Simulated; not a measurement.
A first try at a comparison of dispersion corrections of ClFGeH2S, SMILES [F][GeH]([SH])[Cl], using the program, Python API.

Run as a notebook:

```python
import dft

system = (
    dft.Crystal.molecule()
    .atom("F", [-2.1119, -0.3055, -0.0498])
    .atom("Ge", [-0.4268, -0.1372, -0.2852])
    .atom("S", [0.4276, 0.9996, 1.3957])
    .atom("Cl", [0.5164, -2.1072, -0.3581])
    .atom("H", [-0.1221, 0.5999, -1.63])
    .atom("H", [1.7588, 0.8863, 0.8812])
)
```

```python
job = system.basis(gaussian="def2-SVP")
for name in ["revpbe", "b3lyp"]:
    for correction in ("d3bj", "d4"):
        data = job.functional(name, dispersion=correction).run().report
        print(f"{name:8s} {correction:5s} total {data['free_energy_ev']:.5f} eV, of which dispersion {1000 * data['dispersion']['energy']['ev']:.2f} meV")
```

    Traceback (most recent call last):
      File "<cell 2>", line 1, in <module>
        job = system.basis(gaussian="def2-SVP")
              ^^^^^^^^^^^^
    AttributeError: 'Crystal' object has no attribute 'basis'

Why does it end like this?

The fault: settings are called on the crystal, without .calculation(). Mended:

```diff
--- before
+++ after
@@
 # %%
-job = system.basis(gaussian="def2-SVP")
+job = system.calculation().basis(gaussian="def2-SVP")
 for name in ["revpbe", "b3lyp"]:
```

Run as a notebook:

(earlier cells as before)

```python
job = system.calculation().basis(gaussian="def2-SVP")
for name in ["revpbe", "b3lyp"]:
    for correction in ("d3bj", "d4"):
        data = job.functional(name, dispersion=correction).run().report
        print(f"{name:8s} {correction:5s} total {data['free_energy_ev']:.5f} eV, of which dispersion {1000 * data['dispersion']['energy']['ev']:.2f} meV")
```

    revpbe   d3bj  total -82602.47011 eV, of which dispersion -346.65 meV
    revpbe   d4    total -82602.53198 eV, of which dispersion -408.51 meV
    b3lyp    d3bj  total -82614.03885 eV, of which dispersion -288.78 meV
    b3lyp    d4    total -82614.01603 eV, of which dispersion -265.96 meV

Reading the output:
- Total energies depend on the basis set; only differences at equal settings carry meaning.
- The geometry is a force-field or estimated start, not a minimum of this method, and the basis set is short of its limit. D4 holds the three-body term, and d3bj doesn't.
- b3lyp holds the VWN-RPA fit, as in Gaussian; the form of ORCA and Turbomole is b3lyp5.
- Run time: 10 s on 1 thread of Arm Neoverse V1, on a shared host, peak memory 0.25 GiB.
